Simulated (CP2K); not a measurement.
**Two attempts at C4H5F3O2 (ethyl trifluoroacetate)**

Wanted: a single-point energy of C4H5F3O2 (ethyl trifluoroacetate), GFN2-xTB.

The results are computed with CP2K 2026.2.

### 1 The structure to begin with

C4H5F3O2 has 14 atoms, charge 0, and is taken as a singlet. As SMILES, `CCOC(=O)C(F)(F)F`. Geometry: relaxed at GFN2-xTB. This is one conformer, not always the lowest.

Bond lengths: C1–C2 1.520 Å, C2–O3 1.440 Å, O3–C4 1.311 Å, C4–O5 1.194 Å, C4–C6 1.560 Å, C6–F7 1.330 Å, C6–F8 1.338 Å, C6–F9 1.338 Å, C1–H10 1.087 Å, C1–H11 1.087 Å, C1–H12 1.086 Å, C2–H13 1.091 Å, C2–H14 1.094 Å. Some angles: C1–C2–O3 110.9°, C2–O3–C4 117.4°, O3–C4–O5 128.4°, O3–C4–C6 108.7°, O5–C4–C6 122.9°, C4–C6–F7 111.7°, C4–C6–F8 111.1°, C4–C6–F9 111.1°, F7–C6–F8 107.7°, F7–C6–F9 107.7°.

### 2 The input as first written

The input, mol.inp:

```
&GLOBAL
   PROJECT mol
   RUN_TYPE ENERGY
   PRINT_LEVEL MEDIUM
&END GLOBAL

&FORCE_EVAL
   METHOD Quickstep
   &DFT
      # Quickstep
      &QS
         METHOD XTB
         EPS_DEFAULT 1.0E-10
         &XTB
            GFN_TYPE TBLITE
            &TBLITE
               METHOD GFN2
            &END TBLITE
            CHECK_ATOMIC_CHARGES F
         &END XTB
      &END QS
      &POISSON
         PERIODIC NONE
         POISSON_SOLVER ANALYTIC
      &END POISSON
      # SCF settings
      &SCF
         SCF_GUESS ATOMIC
         EPS_SCF 1.0E-06
         MAX_SCF 55
         ADDED_MOS 4
         &DIAGONALIZATION
            ALGORITHM STANDARD
         &END DIAGONALIZATION
         &MIXING
            METHOD DIRECT_P_MIXING
            ALPHA 0.4
         &END MIXING
         &SMEAR ON
            METHOD FERMI_DIRAC
            ELECTRONIC_TEMPERATURE [K] 300
         &END SMEAR
      &END SCF
      # extra output
      &PRINT
         &MOMENTS
            PERIODIC F
            REFERENCE COM
            MAX_MOMENT 1
         &END MOMENTS
         &MO ON
            ENERGIES T
            OCCUPATION_NUMBERS T
            NDIGITS 6
            &EACH
               QS_SCF 0
            &END EACH
            ADD_LAST NUMERIC
         &END MO
         &HIRSHFELD OFF
         &END HIRSHFELD
      &END PRINT
   &END DFT
   &SUBSYS
      &CELL
         ABC 13.7 13.5 19.6
         PERIODIC NONE
      &END CELL
      &COORD
         C     -0.660762    -0.508185    -3.851791
         C     -0.416269     1.714586    -2.049654
         O     -0.809086     0.926665     0.524418
         C      1.110951    -0.099664     1.706536
         O      3.211986    -0.424810     0.949417
         C      0.247290    -0.867365     4.418973
         F      2.064545    -2.074258     5.666948
         F     -1.768916    -2.392129     4.335920
         F     -0.401756     1.163561     5.777686
         H      0.823656    -1.882621    -3.492743
         H     -2.487371    -1.417521    -3.616104
         H     -0.489269     0.160532    -5.784282
         H     -1.881619     3.124794    -2.385704
         H      1.456658     2.576434    -2.199585
      &END COORD
      &TOPOLOGY
         &CENTER_COORDINATES
         &END CENTER_COORDINATES
      &END TOPOLOGY
   &END SUBSYS
&END FORCE_EVAL
```

Launch:

```
$ OMP_NUM_THREADS=1 cp2k.psmp mol.inp > mol.out
```

The log of the run:

```text
CP2K| version string:                                       CP2K version 2026.2
 CP2K| Input file name                                                   mol.inp

 GLOBAL| Basis set file name                                           BASIS_SET
 GLOBAL| Potential file name                                           POTENTIAL
 GLOBAL| Coordinate file name                                      __STD_INPUT__
 GLOBAL| Method name                                                        CP2K
 GLOBAL| Project name                                                        mol
 GLOBAL| Run type                                                         ENERGY
 GLOBAL| FFT library                                                       FFTW3
 GLOBAL| Diagonalization library                                       ScaLAPACK
 GLOBAL| Global print level                                               MEDIUM
 GLOBAL| Total number of message passing processes                             1
 GLOBAL| Number of threads for this process                                    1
 GLOBAL| CPU model name                                                  UNKNOWN

[... 48 lines left out ...]
 xTB| tblite SCC mixer min weight:                                     1.000E+00
[... 1 line left out ...]
 xTB| tblite SCC mixer weight factor:                                  1.000E-02
[... 194 lines left out ...]
  Core Hamiltonian energy:                                    -30.73938273709957
[... 1 line left out ...]
  Electrostatic energy:                                         4.64349724008954
[... 1 line left out ...]
  Non-self consistent dispersion energy:                        0.00004282234063
[... 2 lines left out ...]
  Fermi energy:                                                -0.47697511553651
[... 1 line left out ...]
  Total energy:                                               -26.11024901996569
  Total energy (extrapolated to T->0):                        -26.10873379195282

 *******************************************************************************
 *   ___                                                                       *
 *  /   \                                                                      *
 * [ABORT]                                                                     *
 *  \___/     SCF run NOT converged. To continue the calculation regardless,   *
 *    |             please set the keyword IGNORE_CONVERGENCE_FAILURE.         *
 *  O/|                                                                        *
 * /| |                                                                        *
 * / \                                                            qs_scf.F:702 *
 *******************************************************************************

 ===== Routine Calling Stack =====

            3 scf_env_do_scf
            2 qs_energies
            1 CP2K

Program received signal SIGABRT: Process abort signal.

Backtrace for this error:
#0  0x484bb5e9f957 in ???
#1  0x484bd6754cac in __pthread_kill_implementation
#2  0x484bd66fbfb7 in raise
#3  0x484bd66e5d37 in abort
#4  0x484bb6572d83 in ???
#5  0x484bb6574297 in ???
#6  0x484bb74499ab in ???
#7  0x484bb7453c7b in ???
#8  0x484bb72c555b in ???
#9  0x484bb5f4a0cf in ???
#10  0x484bb682745f in ???
#11  0x484bb6829d0b in ???
#12  0x484bb5f40db3 in ???
#13  0x484bb5f3ef13 in ???
#14  0x484bd66e6573 in __libc_start_call_main
#15  0x484bd66e6657 in __libc_start_main_impl
#16  0x484bb5f3f06f in ???
#17  0xffffffffffffffff in ???
```

It took 0.26 s on 1 thread of Arm Neoverse V2, shared host.

### 3 What went wrong

The run stopped without converging.

The telling line is `\___/     SCF run NOT converged. To continue the calculation regardless,`. The fault: numbers in bohr are read as ångström, which stretches the molecule by 1.89. As the program read them, the closest atoms are 2.05 Å apart, against 1.09 Å in the sound input.

### 4 Try two

The input, molecule.xyz:

```xyz
14

C     -0.349660    -0.268920    -2.038280
C     -0.220280     0.907320    -1.084630
O     -0.428150     0.490370     0.277510
C      0.587890    -0.052740     0.903060
O      1.699710    -0.224800     0.502410
C      0.130860    -0.458990     2.338420
F      1.092510    -1.097650     2.998820
F     -0.936070    -1.265860     2.294470
F     -0.212600     0.615730     3.057420
H      0.435860    -0.996240    -1.848280
H     -1.316260    -0.750120    -1.913560
H     -0.258910     0.084950    -3.060910
H     -0.995710     1.653570    -1.262460
H      0.770830     1.363390    -1.163970
```

The input, run.inp:

```
&GLOBAL
   PROJECT_NAME run
   RUN_TYPE ENERGY
   PRINT_LEVEL MEDIUM
&END GLOBAL
&FORCE_EVAL
   METHOD QUICKSTEP
   &DFT
      # Quickstep
      &QS
         METHOD XTB
         EPS_DEFAULT 1.0E-10
         &XTB
            GFN_TYPE TBLITE
            &TBLITE
               METHOD GFN2
            &END TBLITE
            CHECK_ATOMIC_CHARGES F
         &END XTB
      &END QS
      &POISSON
         PERIODIC NONE
         POISSON_SOLVER ANALYTIC
      &END POISSON
      # self-consistent field
      &SCF
         SCF_GUESS ATOMIC
         EPS_SCF 1.0E-06
         MAX_SCF 150
         ADDED_MOS 4
         &DIAGONALIZATION
            ALGORITHM STANDARD
         &END DIAGONALIZATION
         &MIXING
            METHOD DIRECT_P_MIXING
            ALPHA 0.4
         &END MIXING
         &SMEAR ON
            METHOD FERMI_DIRAC
            ELECTRONIC_TEMPERATURE [K] 300
         &END SMEAR
      &END SCF
      # extra output
      &PRINT
         &MOMENTS
            PERIODIC F
            REFERENCE COM
            MAX_MOMENT 1
         &END MOMENTS
         &MO ON
            ENERGIES T
            OCCUPATION_NUMBERS T
            NDIGITS 6
            &EACH
               QS_SCF 0
            &END EACH
            ADD_LAST NUMERIC
         &END MO
         &HIRSHFELD OFF
         &END HIRSHFELD
      &END PRINT
   &END DFT
   &SUBSYS
      &CELL
         ABC 11 10.9 14.1
         PERIODIC NONE
      &END CELL
      &TOPOLOGY
         COORD_FILE_NAME molecule.xyz
         COORD_FILE_FORMAT XYZ
         &CENTER_COORDINATES
         &END CENTER_COORDINATES
      &END TOPOLOGY
   &END SUBSYS
&END FORCE_EVAL
```

Launch:

```
$ OMP_NUM_THREADS=1 cp2k.psmp -i run.inp > run.out 2>&1
```

The log of the run:

```text
CP2K| version string:                                       CP2K version 2026.2
[...]
 GLOBAL| Method name                                                        CP2K
[...]
 GLOBAL| Run type                                                         ENERGY
[...]
                             - Atoms:                                         14
[...]
                             - Spherical basis functions:                     41
[...]
 Number of electrons:                                                         54
[...]
  *** SCF run converged in    15 steps ***
[...]
  Fermi energy:                                                -0.32420249977125
[...]
 TB_DIPOLE| Moment [Debye]         -1.28256464       1.28073852      -3.94049173
 TB_DIPOLE| Derivative [a.u.]       0.00000000       0.00000000       0.00000000
[...]
 ENERGY| Total FORCE_EVAL ( QS ) energy [hartree]            -33.447113943749798
[...]
```

Run time: 0.22 s. Hardware: 1 thread of Arm Neoverse V2, shared host.

### 5 What came out

Level: GFN2-xTB.

| quantity | value |
| --- | --- |
| total energy | -33.44711 Eh |
| dipole moment (from atomic charges alone) | 4.34 D |
| HOMO energy | -12.71 eV |
| LUMO energy | -7.94 eV |
| HOMO–LUMO gap | 4.76 eV |

In words: Mulliken charges run from -0.34 on O5 to +0.46 on C6.
